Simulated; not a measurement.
**ZrGe3O8: the cell at several levels of theory**

Aim: relax ZrGe3O8, rutile host with PBE, r2SCAN and PBEsol and see how far the functionals disagree on the cell. This is a trial cell built on a prototype, not taken from a measured structure, and it needn't be the compound's ground state.

Program: an electronic-structure code. PAW datasets, plane waves, zero pressure. No spin polarisation and no zero-point or thermal motion; the cell was built from a prototype and may be hypothetical.

**1. The cell**

This is the cell as the run starts from it, not yet at rest; its lengths are not the crystal's.

It is orthorhombic, Cmmm (No. 65); conventional cell a = 6.642 Å, b = 6.642 Å, c = 6.323 Å, 11.62 Å³ an atom. Zr has 6 O at 2.03–2.04 Å; Ge has 6 O at 2.03–2.04 Å; O has 1 Zr at 2.03 Å and 2 Ge at 2.04 Å; O has 2 Ge at 2.03–2.04 Å and 1 Zr at 2.04 Å.

Structure file:

```cif
data_structure
_symmetry_space_group_name_H-M 'Cmmm'
_symmetry_Int_Tables_number 65
_cell_length_a 6.6420
_cell_length_b 6.6420
_cell_length_c 6.3231
_cell_angle_alpha 90.000
_cell_angle_beta 90.000
_cell_angle_gamma 90.000
_cell_volume 278.95
loop_
_atom_site_label
_atom_site_type_symbol
_atom_site_symmetry_multiplicity
_atom_site_Wyckoff_symbol
_atom_site_fract_x
_atom_site_fract_y
_atom_site_fract_z
_atom_site_occupancy
Zr1 Zr 2 b 0.00000 0.50000 0.00000 1
Ge1 Ge 4 k 0.00000 0.00000 0.75000 1
O1 O 4 i 0.00000 0.19403 0.00000 1
O2 O 8 o 0.19403 0.50000 0.75000 1
Ge2 Ge 2 c 0.00000 0.50000 0.50000 1
O3 O 4 j 0.00000 0.19403 0.50000 1
```

**2. Relaxation with PBE**

The input, input.yaml:

```yaml
crystal:
  lattice:
    - [3.32099383, -3.32099383, 0.0]
    - [3.32099383, 3.32099383, 0.0]
    - [0.0, 0.0, 6.32314841]
  atoms:
    - { symbol: Zr, position: [0.5, 0.5, 0.0] }
    - { symbol: Ge, position: [0.0, 0.0, 0.75] }
    - { symbol: O, position: [0.1940277, 0.1940277, 0.0] }
    - { symbol: O, position: [0.8059723, 0.8059723, 0.0] }
    - { symbol: O, position: [0.6940277, 0.3059723, 0.75] }
    - { symbol: O, position: [0.3059723, 0.6940277, 0.75] }
    - { symbol: Ge, position: [0.5, 0.5, 0.5] }
    - { symbol: Ge, position: [0.0, 0.0, 0.25] }
    - { symbol: O, position: [0.1940277, 0.1940277, 0.5] }
    - { symbol: O, position: [0.8059723, 0.8059723, 0.5] }
    - { symbol: O, position: [0.6940277, 0.3059723, 0.25] }
    - { symbol: O, position: [0.3059723, 0.6940277, 0.25] }
kpoints:
  mp_grid: { grid: [6, 6, 4] }
hamiltonian:
  xc: pbe
scf:
  occupations: { method: fermi_dirac, width: 0.02 }
relax:
  f_tol: 0.005
  cell: {}
```

The program printed:

```text
Engine: dft, x86_64-unknown-linux-gnu
Pseudopotentials: kind: paw
Pseudopotential: Zr, paw, valence charge 12, recommended cutoff 420 eV (normal), Zr.paw
Pseudopotential: Ge, paw, valence charge 14, recommended cutoff 420 eV (normal), Ge.paw
Pseudopotential: O, paw, valence charge 6, recommended cutoff 420 eV (normal), O.paw
Functional definition: PBE
  parameter kappa = 0.804
  parameter beta = 0.06672455060314922
  exchange = pbe_x(kappa = kappa, mu = beta*pi^2/3)
  correlation = pbe_c(beta = beta)
Crystal: 12 atoms, lattice volume = 139.476 Å³
Basis set: ecut = 420 eV, 2741 PW (Γ), exchange–correlation on 64×64×90 points (8 copies of the dense FFT grid, shifted against one another)
Bands: 63, of which v1, the nominal top of the filled ones, is band 51 counted from 1 (50 counted from 0)
Symmetry: 8 space group operations
Space group: Cmmm (ITA 65), of the structure as read, at distance tolerance 5.2e-5 Å
k-points: 39 of 144
Non-local potential: Zr, projectors of the file, l = 0: 3, l = 1: 2, l = 2: 2, l = 3: 2
Non-local potential: Ge, projectors of the file, l = 0: 2, l = 1: 2, l = 2: 3, l = 3: 1
Non-local potential: O, projectors of the file, l = 0: 2, l = 1: 2, l = 2: 1
PAW form: soft (Blöchl's): semilocal exchange-correlation on the pseudo side does not see the compensation charge
PAW one-centre angular grid: Zr, 590 points (default); XC on 64 Gauss nodes
PAW one-centre angular grid: Ge, 590 points (default); XC on 64 Gauss nodes
PAW one-centre angular grid: O, 110 points (default); XC on 64 Gauss nodes
Initial density: superposition of atomic densities (neutral atoms: chi_scale 0, normalization atom), corrected by the library's trained network
Initial wavefunctions: pseudopotential atomic-orbital guess
Functional: x = pbe(κ = 0.804, μ = 0.2195149727645171), c = pbe(β = 0.06672455060314922)
SCF iter   1: F=—  HF=-21610.540998 eV  |F-HF|=—  |Δ(HF+E_count)|=         —  Δρ=3.59e-3  dr2=1.03e-2  ethr=1.77e-3  ⟨swp⟩=6.1  Hψ=9693  notcnv=0  defer=13
preconditioner: auto → Resta (q_TF=auto, 2.590 Å⁻¹)  ε∞=3.7  [insulator: Δε(μ)=0.660 eV  Ē_g=19.258 eV  σ=0.020 eV  W_gap=1.00  n_scr=36 (ndim 8)  ℏωp=31.4 eV  f_vac=0.031  D(μ)=0.00/eV (n_scr^D=0)  ε∞_Penn≈3.7]
SCF iter   2: F=—  HF=-21610.541002 eV  |F-HF|=—  |Δ(HF+E_count)|=   4.22e-6  Δρ=1.95e-3  dr2=2.70e-3  ethr=1.01e-5  ⟨swp⟩=2.0  Hψ=5070  notcnv=0  defer=231
SCF iter   3: F=—  HF=-21610.541601 eV  |F-HF|=—  |Δ(HF+E_count)|=   5.99e-4  Δρ=9.08e-4  dr2=8.59e-4  ethr=2.65e-6  ⟨swp⟩=2.0  Hψ=3297  notcnv=0  defer=231
SCF iter   4: F=—  HF=-21610.541788 eV  |F-HF|=—  |Δ(HF+E_count)|=   1.87e-4  Δρ=2.37e-4  dr2=6.49e-5  ethr=8.43e-7  ⟨swp⟩=2.0  Hψ=4212  notcnv=0  defer=231
SCF iter   5: F=—  HF=-21610.541966 eV  |F-HF|=—  |Δ(HF+E_count)|=   1.78e-4  Δρ=1.20e-4  dr2=1.46e-5  ethr=6.37e-8  ⟨swp⟩=2.0  Hψ=3431  notcnv=0  defer=231
SCF iter   6: F=—  HF=-21610.541971 eV  |F-HF|=—  |Δ(HF+E_count)|=   4.18e-6  Δρ=4.51e-5  dr2=2.51e-6  ethr=1.43e-8  ⟨swp⟩=2.0  Hψ=3101  notcnv=0  defer=231
SCF iter   7: F=—  HF=-21610.541971 eV  |F-HF|=—  |Δ(HF+E_count)|=   3.29e-7  Δρ=1.13e-5  dr2=1.75e-7  ethr=2.46e-9  ⟨swp⟩=2.0  Hψ=3364  notcnv=0  defer=231
SCF iter   8: F=-21610.541971 eV  HF=-21610.541971 eV  |F-HF|=1.48e-8  |Δ(HF+E_count)|=   2.06e-7  Δρ=3.26e-6  dr2=1.66e-8  ethr=9.80e-11  ⟨swp⟩=4.0  Hψ=7583  notcnv=0
SCF 1 converged in 8 iterations: F = -21610.541971 eV  dr2 = 1.66e-8
relax step   1: F+E_penalty+E_count = -21610.54197109 eV  Δ(F+E_penalty+E_count) = +0.000e0 eV  max|allowed force component| = 2.948e0 eV/Å  Δτ_max = 0.0000 Å  P = -12.091 GPa  Ω = 139.476 Å³  (8 SCF iters, dr2 threshold 1.00e-7 eV, accepted)
Crystal: 12 atoms, lattice volume = 132.906 Å³
Basis set: ecut = 420 eV, 2581 PW (Γ), exchange–correlation on 64×64×90 points (8 copies of the dense FFT grid, shifted against one another)
Initial density: handed on by an earlier stage of this run
Initial wavefunctions: those handed on with the density
iter 1 solved again at ethr=3.12e-4 eV; its pass at ethr=3.10e-3 eV (dr2=3.18e-1 eV) is discarded
SCF iter   1: F=—  HF=-21611.859013 eV  |F-HF|=—  |Δ(HF+E_count)|=         —  Δρ=1.96e-2  dr2=3.18e-1  ethr=3.12e-4  ⟨swp⟩=2.6  Hψ=12208  notcnv=0
preconditioner: auto → Resta (q_TF=auto, 2.611 Å⁻¹)  ε∞=3.7  [insulator: Δε(μ)=1.157 eV  Ē_g=19.745 eV  σ=0.020 eV  W_gap=1.00  n_scr=36 (ndim 8)  ℏωp=32.2 eV  f_vac=0.022  D(μ)=0.00/eV (n_scr^D=0)  ε∞_Penn≈3.7]
SCF iter   2: F=—  HF=-21611.790049 eV  |F-HF|=—  |Δ(HF+E_count)|=   6.90e-2  Δρ=7.25e-3  dr2=2.19e-2  ethr=3.12e-4  ⟨swp⟩=2.6  Hψ=3974  notcnv=0  defer=114
SCF iter   3: F=—  HF=-21611.791016 eV  |F-HF|=—  |Δ(HF+E_count)|=   9.67e-4  Δρ=3.59e-3  dr2=5.97e-3  ethr=2.15e-5  ⟨swp⟩=2.5  Hψ=3995  notcnv=0  defer=234
SCF iter   4: F=—  HF=-21611.792446 eV  |F-HF|=—  |Δ(HF+E_count)|=   1.43e-3  Δρ=9.65e-4  dr2=9.56e-4  ethr=5.85e-6  ⟨swp⟩=2.0  Hψ=4091  notcnv=0  defer=234
SCF iter   5: F=—  HF=-21611.792795 eV  |F-HF|=—  |Δ(HF+E_count)|=   3.49e-4  Δρ=3.00e-4  dr2=1.16e-4  ethr=9.37e-7  ⟨swp⟩=2.1  Hψ=3799  notcnv=0  defer=234
SCF iter   6: F=—  HF=-21611.792818 eV  |F-HF|=—  |Δ(HF+E_count)|=   2.28e-5  Δρ=1.25e-4  dr2=1.78e-5  ethr=1.14e-7  ⟨swp⟩=2.0  Hψ=3837  notcnv=0  defer=234
SCF iter   7: F=—  HF=-21611.792819 eV  |F-HF|=—  |Δ(HF+E_count)|=   1.51e-6  Δρ=3.78e-5  dr2=1.72e-6  ethr=1.75e-8  ⟨swp⟩=2.0  Hψ=4056  notcnv=0  defer=234
SCF iter   8: F=-21611.792821 eV  HF=-21611.792821 eV  |F-HF|=2.06e-7  |Δ(HF+E_count)|=   1.73e-6  Δρ=1.96e-5  dr2=4.49e-7  ethr=1.18e-9  ⟨swp⟩=4.0  Hψ=7496  notcnv=0
SCF 2 converged in 8 iterations: F = -21611.792821 eV  dr2 = 4.49e-7
relax step   2: F+E_penalty+E_count = -21611.79282061 eV  Δ(F+E_penalty+E_count) = -1.251e0 eV  max|allowed force component| = 7.131e-1 eV/Å  Δτ_max = 0.0941 Å  P = -8.096 GPa  Ω = 132.906 Å³  energy of the carried Pulay correction = +2.992e-2 eV  (8 SCF iters, dr2 threshold 1.20e-6 eV, accepted)
Crystal: 12 atoms, lattice volume = 126.264 Å³
Basis set: ecut = 420 eV, 2469 PW (Γ), exchange–correlation on 64×64×90 points (8 copies of the dense FFT grid, shifted against one another)
iter 1 solved again at ethr=1.46e-4 eV; its pass at ethr=3.10e-3 eV (dr2=1.49e-1 eV) is discarded
SCF iter   1: F=—  HF=-21612.068586 eV  |F-HF|=—  |Δ(HF+E_count)|=         —  Δρ=1.30e-2  dr2=1.48e-1  ethr=1.46e-4  ⟨swp⟩=2.8  Hψ=11257  notcnv=0
preconditioner: auto → Resta (q_TF=auto, 2.633 Å⁻¹)  ε∞=3.7  [insulator: Δε(μ)=1.714 eV  Ē_g=20.100 eV  σ=0.020 eV  W_gap=1.00  n_scr=36 (ndim 8)  ℏωp=33.0 eV  f_vac=0.011  D(μ)=0.00/eV (n_scr^D=0)  ε∞_Penn≈3.7]
SCF iter   2: F=—  HF=-21612.031788 eV  |F-HF|=—  |Δ(HF+E_count)|=   3.68e-2  Δρ=4.12e-3  dr2=1.32e-2  ethr=1.45e-4  ⟨swp⟩=2.3  Hψ=4042  notcnv=0
SCF iter   3: F=—  HF=-21612.030999 eV  |F-HF|=—  |Δ(HF+E_count)|=   7.90e-4  Δρ=2.16e-3  dr2=4.06e-3  ethr=1.30e-5  ⟨swp⟩=2.7  Hψ=4529  notcnv=0
SCF iter   4: F=—  HF=-21612.031289 eV  |F-HF|=—  |Δ(HF+E_count)|=   2.90e-4  Δρ=8.49e-4  dr2=8.15e-4  ethr=3.98e-6  ⟨swp⟩=2.0  Hψ=4197  notcnv=0
SCF iter   5: F=—  HF=-21612.031433 eV  |F-HF|=—  |Δ(HF+E_count)|=   1.45e-4  Δρ=2.40e-4  dr2=5.65e-5  ethr=7.99e-7  ⟨swp⟩=2.0  Hψ=4081  notcnv=0
SCF iter   6: F=—  HF=-21612.031469 eV  |F-HF|=—  |Δ(HF+E_count)|=   3.53e-5  Δρ=1.04e-4  dr2=1.01e-5  ethr=5.54e-8  ⟨swp⟩=2.0  Hψ=4272  notcnv=0
SCF iter   7: F=-21612.031472 eV  HF=-21612.031471 eV  |F-HF|=9.75e-7  |Δ(HF+E_count)|=   1.97e-6  Δρ=3.10e-5  dr2=9.35e-7  ethr=1.18e-9  ⟨swp⟩=3.0  Hψ=9797  notcnv=0
SCF 3 converged in 7 iterations: F = -21612.031472 eV  dr2 = 9.35e-7
relax step   3: F+E_penalty+E_count = -21612.03147160 eV  Δ(F+E_penalty+E_count) = -2.387e-1 eV  max|allowed force component| = 3.135e-1 eV/Å  Δτ_max = 0.0396 Å  P = +1.883 GPa  Ω = 126.264 Å³  energy of the carried Pulay correction = +6.168e-2 eV  (7 SCF iters, dr2 threshold 1.20e-6 eV, accepted)
[... 11 lines left out ...]
relax step   4: F+E_penalty+E_count = -21612.04106033 eV  Δ(F+E_penalty+E_count) = -9.589e-3 eV  max|allowed force component| = 9.352e-2 eV/Å  Δτ_max = 0.0085 Å  P = -0.098 GPa  Ω = 127.552 Å³  energy of the carried Pulay correction = +5.540e-2 eV  (6 SCF iters, dr2 threshold 1.20e-6 eV, accepted)
[... 10 lines left out ...]
relax step   5: F+E_penalty+E_count = -21612.04216973 eV  Δ(F+E_penalty+E_count) = -1.109e-3 eV  max|allowed force component| = 2.669e-2 eV/Å  Δτ_max = 0.0054 Å  P = +0.047 GPa  Ω = 127.563 Å³  energy of the carried Pulay correction = +5.535e-2 eV  (5 SCF iters, dr2 threshold 5.47e-7 eV, accepted)
[... 9 lines left out ...]
relax step   6: F+E_penalty+E_count = -21612.04200693 eV  Δ(F+E_penalty+E_count) = +1.628e-4 eV  max|allowed force component| = 3.825e-3 eV/Å  Δτ_max = 0.0010 Å  P = -0.002 GPa  Ω = 127.613 Å³  energy of the carried Pulay correction = +5.510e-2 eV  (5 SCF iters, dr2 threshold 4.45e-8 eV, accepted)
[... 11 lines left out ...]
relax step   7: F+E_penalty+E_count = -21612.00946503 eV  Δ(F+E_penalty+E_count) = +3.254e-2 eV  max|allowed force component| = 2.820e-3 eV/Å  Δτ_max = 0.0000 Å  P = -0.493 GPa  Ω = 127.613 Å³  stress off target by 6.07e-1 GPa  SCF on the basis re-selected at this cell (its energy is not comparable with the rows above)  (7 SCF iters)
[... 11 lines left out ...]
relax step   8: F+E_penalty+E_count = -21612.01143478 eV  Δ(F+E_penalty+E_count) = -1.970e-3 eV  max|allowed force component| = 7.739e-3 eV/Å  Δτ_max = 0.0011 Å  P = +0.022 GPa  Ω = 127.297 Å³  energy of the carried Pulay correction = +1.500e-3 eV  (5 SCF iters, dr2 threshold 9.20e-7 eV, accepted)
[... 9 lines left out ...]
relax step   9: F+E_penalty+E_count = -21612.01139304 eV  Δ(F+E_penalty+E_count) = +4.173e-5 eV  max|allowed force component| = 1.976e-3 eV/Å  Δτ_max = 0.0004 Å  P = +0.002 GPa  Ω = 127.308 Å³  energy of the carried Pulay correction = +1.451e-3 eV  (5 SCF iters, dr2 threshold 3.74e-9 eV, accepted)
iter 1 solved again at ethr=2.58e-9 eV; its pass at ethr=3.10e-3 eV (dr2=2.63e-6 eV) is discarded
SCF iter   1: F=—  HF=-21612.009478 eV  |F-HF|=—  |Δ(HF+E_count)|=         —  Δρ=2.56e-5  dr2=1.24e-7  ethr=2.58e-9  ⟨swp⟩=4.0  Hψ=17927  notcnv=0
SCF iter   2: F=—  HF=-21612.009726 eV  |F-HF|=—  |Δ(HF+E_count)|=   2.48e-4  Δρ=1.27e-5  dr2=3.88e-8  ethr=1.21e-10  ⟨swp⟩=2.0  Hψ=4329  notcnv=0
SCF iter   3: F=—  HF=-21612.009726 eV  |F-HF|=—  |Δ(HF+E_count)|=   5.30e-8  Δρ=5.07e-6  dr2=4.53e-9  ethr=3.80e-11  ⟨swp⟩=2.3  Hψ=3263  notcnv=0
SCF iter   4: F=—  HF=-21612.009726 eV  |F-HF|=—  |Δ(HF+E_count)|=   1.04e-8  Δρ=5.92e-7  dr2=3.14e-10  ethr=4.44e-12  ⟨swp⟩=2.0  Hψ=3705  notcnv=0
SCF iter   5: F=-21612.009726 eV  HF=-21612.009726 eV  |F-HF|=7.28e-12  |Δ(HF+E_count)|=  4.37e-11  Δρ=2.00e-7  dr2=3.68e-11  ethr=1.00e-12  ⟨swp⟩=5.5  Hψ=8361  notcnv=0
SCF 10 converged in 5 iterations: F = -21612.009726 eV  dr2 = 3.68e-11
relax step  10: F+E_penalty+E_count = -21612.00972628 eV  Δ(F+E_penalty+E_count) = +1.667e-3 eV  max|allowed force component| = 1.966e-3 eV/Å  Δτ_max = 0.0000 Å  P = -0.011 GPa  Ω = 127.308 Å³  stress off target by 1.45e-2 GPa  SCF on the basis re-selected at this cell (its energy is not comparable with the rows above)  (5 SCF iters)
basis re-selected at this cell: Δ(F+E_penalty+E_count) = +1.667e-3 eV, ΔP = -0.013 GPa vs the last step (what re-selecting the basis moved, of the pressure what is left beyond the Pulay correction that the steps carried, after the strain that the cell walked since its last selection, with what the two solves' SCF thresholds leave and, on support functions, any second-order correction that the steps lacked; it is no measure of the basis error at this ecutwfc). This SCF's stress stands 1.45e-2 GPa from its target on what of the cell is left free (relax.cell.stress_tol is 5.00e-2 GPa) and its largest allowed force component is 1.97e-3 eV/Å (relax.f_tol is 5.00e-3 eV/Å): within both
SCF converged after 5 iterations
Free energy (F): -21612.009726 eV
Harris-Foulkes:  -21612.009726 eV  (|F-HF|=7.28e-12)
Internal energy: -21612.009726 eV  (E = F + TS)
E sigma→0 (E₀):  -21612.009726 eV
Fermi energy:    10.195752 eV
--- Per-component energies (eV) ---
  E_band       = -472.952033
  E_kinetic    = 2077.997977
  E_local      = -10018.609659  (includes V_loc(G=0)·N_el)
  E_nonlocal   = 1735.031273
  E_hartree    = 4104.691647
  E_xc         = -976.364922
  E_vxc        = -1136.549074  (∫ρ·V_xc dr)
  E_paw        = -10299.968377  (= ΣΔE_a)
  E_vpaw       = -1340.227012  (= ΣTr[D̂ρ^β])
  E_aug_tail   = 0.021251  (compensation charges beyond the density's cutoff)
  E_ewald      = -8234.808917
  E_smearing   = -0.000000  (= −TS)
  E_closure    = -0.000000  (closes the sum)
  Σ components = -21612.009726   (vs F -21612.009726, Δ=0.00e0)
--- Forces (eV/Å), atoms counted from 1 ---
  atom   1  Zr    -0.00000000     0.00000000     0.00000000
  atom   2  Ge     0.00000000     0.00000000    -0.00196558
  atom   3  O     -0.00159037     0.00000000     0.00000000
  atom   4  O      0.00159037     0.00000000    -0.00000000
  atom   5  O      0.00000000     0.00015449    -0.00009561
  atom   6  O     -0.00000000    -0.00015449    -0.00009561
  atom   7  Ge    -0.00000000     0.00000000    -0.00000000
  atom   8  Ge    -0.00000000     0.00000000     0.00196558
  atom   9  O      0.00186660     0.00000000    -0.00000000
  atom  10  O     -0.00186660     0.00000000     0.00000000
  atom  11  O      0.00000000     0.00015449     0.00009561
  atom  12  O     -0.00000000    -0.00015449     0.00009561
  max |Σ_I F_I| component: 1.08e-18 eV/Å
--- Stress (GPa, compression-positive) ---
       -0.008960      -0.000000       0.000000
       -0.000000      -0.008269       0.000000
        0.000000       0.000000      -0.014549
  P = ⅓ Tr σ = -0.0106 GPa (-0.106 kbar)
--- Band table (eV; the first three rows and the last of 39) ---
  k-point 0: bands = ["-38.5432", "-17.0521", "-16.8186", "-16.7085", "-15.0540", "-15.0249", "-14.9728", "-14.9168", "-14.8747", "-14.8452", "-14.8096", "-14.7945", "-14.7898", "-14.7828", "-14.7448", "-14.7404", "-14.7355", "-14.7026", "-14.7000", "-10.4109", "-8.7134", "-8.0008", "-7.9565", "-7.8365", "-7.7665", "-7.4552", "-6.8106", "-0.3426", "0.7217", "3.5097", "4.0094", "4.2126", "4.3617", "4.8762", "4.9819", "5.0868", "5.0913", "5.7847", "5.8013", "5.8519", "6.5599", "7.0822", "7.2448", "7.2797", "7.5412", "7.8555", "8.0366", "8.0583", "8.6480", "8.8336", "9.3897", "11.0016", "12.3685", "14.4342", "14.4396", "14.7153", "15.5308", "16.2472", "17.3929", "18.2628", "18.3298", "19.2576", "19.3601"]
  k-point 1: bands = ["-38.5432", "-17.0682", "-16.8222", "-16.7086", "-15.0315", "-15.0157", "-14.9495", "-14.9094", "-14.8821", "-14.8460", "-14.8187", "-14.8014", "-14.7898", "-14.7777", "-14.7442", "-14.7411", "-14.7307", "-14.7199", "-14.7046", "-10.2333", "-9.0548", "-8.2639", "-8.0381", "-7.6834", "-7.5133", "-7.2550", "-6.9110", "-0.4884", "1.0299", "3.5078", "4.1895", "4.5153", "4.5845", "4.6630", "4.8055", "4.9435", "5.0505", "5.2384", "5.5390", "6.3997", "6.4347", "6.8067", "6.9640", "7.2824", "7.4631", "8.0644", "8.0841", "8.1352", "8.6280", "8.7207", "9.2739", "11.7445", "12.6412", "14.3919", "14.4289", "14.6667", "16.1025", "16.3194", "17.3274", "17.4399", "18.7960", "19.2308", "19.3523"]
  k-point 2: bands = ["-38.5431", "-17.0840", "-16.8258", "-16.7088", "-15.0065", "-15.0047", "-14.9149", "-14.9060", "-14.8809", "-14.8701", "-14.8402", "-14.7919", "-14.7897", "-14.7603", "-14.7513", "-14.7429", "-14.7424", "-14.7228", "-14.7125", "-9.8737", "-9.5487", "-8.4092", "-8.0405", "-7.5716", "-7.3521", "-7.1203", "-7.0399", "-0.5889", "1.3203", "3.8488", "3.8608", "4.3806", "4.5384", "4.7239", "4.8686", "5.0317", "5.2166", "5.4982", "5.5430", "5.7466", "5.8872", "6.6187", "6.8631", "7.3435", "7.4350", "8.1052", "8.3515", "8.5389", "8.5768", "8.5773", "9.0492", "12.5642", "12.8519", "14.3515", "14.4179", "14.4240", "16.1184", "17.0667", "17.1682", "17.8017", "18.2670", "18.6704", "18.8906"]
  k-point 38: bands = ["-38.5424", "-17.0778", "-16.8395", "-16.7296", "-15.0077", "-14.9698", "-14.9204", "-14.9172", "-14.9075", "-14.8702", "-14.8398", "-14.7979", "-14.7862", "-14.7614", "-14.7513", "-14.7426", "-14.7413", "-14.7232", "-14.7123", "-9.2977", "-8.8241", "-8.5423", "-8.3653", "-8.0842", "-7.7287", "-7.4601", "-7.1230", "0.8063", "0.9234", "2.0832", "3.9184", "3.9236", "4.3944", "4.7277", "4.8173", "4.8224", "5.4978", "5.5549", "5.5627", "6.7261", "6.9527", "7.2747", "7.7274", "7.8626", "7.9384", "7.9809", "8.0880", "8.0923", "8.2906", "8.4682", "8.5315", "12.8048", "13.7431", "13.8802", "14.1381", "14.2050", "14.5922", "17.4408", "18.0137", "18.3070", "18.8909", "19.3580", "19.6209"]
--- Relaxed structure (8 steps of the walk, 8 accepted, 2 SCFs on fresh bases) ---
  F+E_penalty+E_count = -21612.00972628 eV   max|allowed force component| = 1.966e-3 eV/Å   (the final SCF, on the basis selected at the relaxed cell)
  cell:  # Å, volume = 127.3082 Å³
    - [3.2845254224479152, -3.212932260438558, 0.0]
    - [3.2845254224479152, 3.212932260438558, 0.0]
    - [0.0, 0.0, 6.031871663389101]
  atoms:
    - { symbol: Zr, position: [0.5, 0.5, -1.4288796526991326e-21] }
    - { symbol: Ge, position: [-4.420936975686745e-20, -4.420936975686745e-20, 0.7420388222686163] }
    - { symbol: O, position: [0.1806619198571592, 0.1806619198571592, -1.4288796526991326e-21] }
    - { symbol: O, position: [0.8193380801428409, 0.8193380801428409, -1.4288796526991326e-21] }
    - { symbol: O, position: [0.7004441048685324, 0.2995558951314676, 0.732160579561533] }
    - { symbol: O, position: [0.2995558951314676, 0.7004441048685324, 0.732160579561533] }
    - { symbol: Ge, position: [0.5, 0.5, 0.5000000000000001] }
    - { symbol: Ge, position: [-4.420936975686745e-20, -4.420936975686745e-20, 0.25796117773138394] }
    - { symbol: O, position: [0.19459862755614263, 0.19459862755614263, 0.5000000000000001] }
    - { symbol: O, position: [0.8054013724438575, 0.8054013724438575, 0.5000000000000001] }
    - { symbol: O, position: [0.7004441048685324, 0.2995558951314676, 0.2678394204384671] }
    - { symbol: O, position: [0.2995558951314676, 0.7004441048685324, 0.2678394204384671] }
```

Wall time 25 s (1 × NVIDIA H100 80GB HBM3 with 2 threads of AMD EPYC 7R13 (Zen 3), shared host); peak host memory 1.2 GiB.

Ionic steps:

```
step  energy change (meV/atom)  largest force (eV/Å)  pressure (GPa)  volume (Å³/atom)
   1                       0.0                2.9476          -12.09            11.623
   2                    -104.2                0.7131           -8.10            11.076
   3                    -124.1                0.3135            1.88            10.522
   4                    -124.9                0.0935           -0.10            10.629
   5                    -125.0                0.0267            0.05            10.630
   6                    -125.0                0.0038            0.00            10.634
   7                    -122.3                0.0028           -0.49            10.634
   8                    -122.5                0.0077            0.02            10.608
   9                    -122.5                0.0020            0.00            10.609
  10                    -122.3                0.0020           -0.01            10.609
```

Steps 7, 10 solve the same cell on a plane-wave basis chosen anew, so the energy can jump there without a move.

The table lists every geometry solved, with passes on a fresh basis, whose energies don't compare exactly with the rows above.

```
                       before   after   change
                a (Å)   6.642   6.426  -3.25 %
                b (Å)   6.642   6.569  -1.10 %
                c (Å)   6.323   6.032  -4.61 %
     volume (Å³/atom)  11.623  10.609  -8.72 %
shortest distance (Å)   2.032   1.903  -6.38 %
          space group    Cmmm    Cmmm     same
```

(Continued in part 2 of 3.)
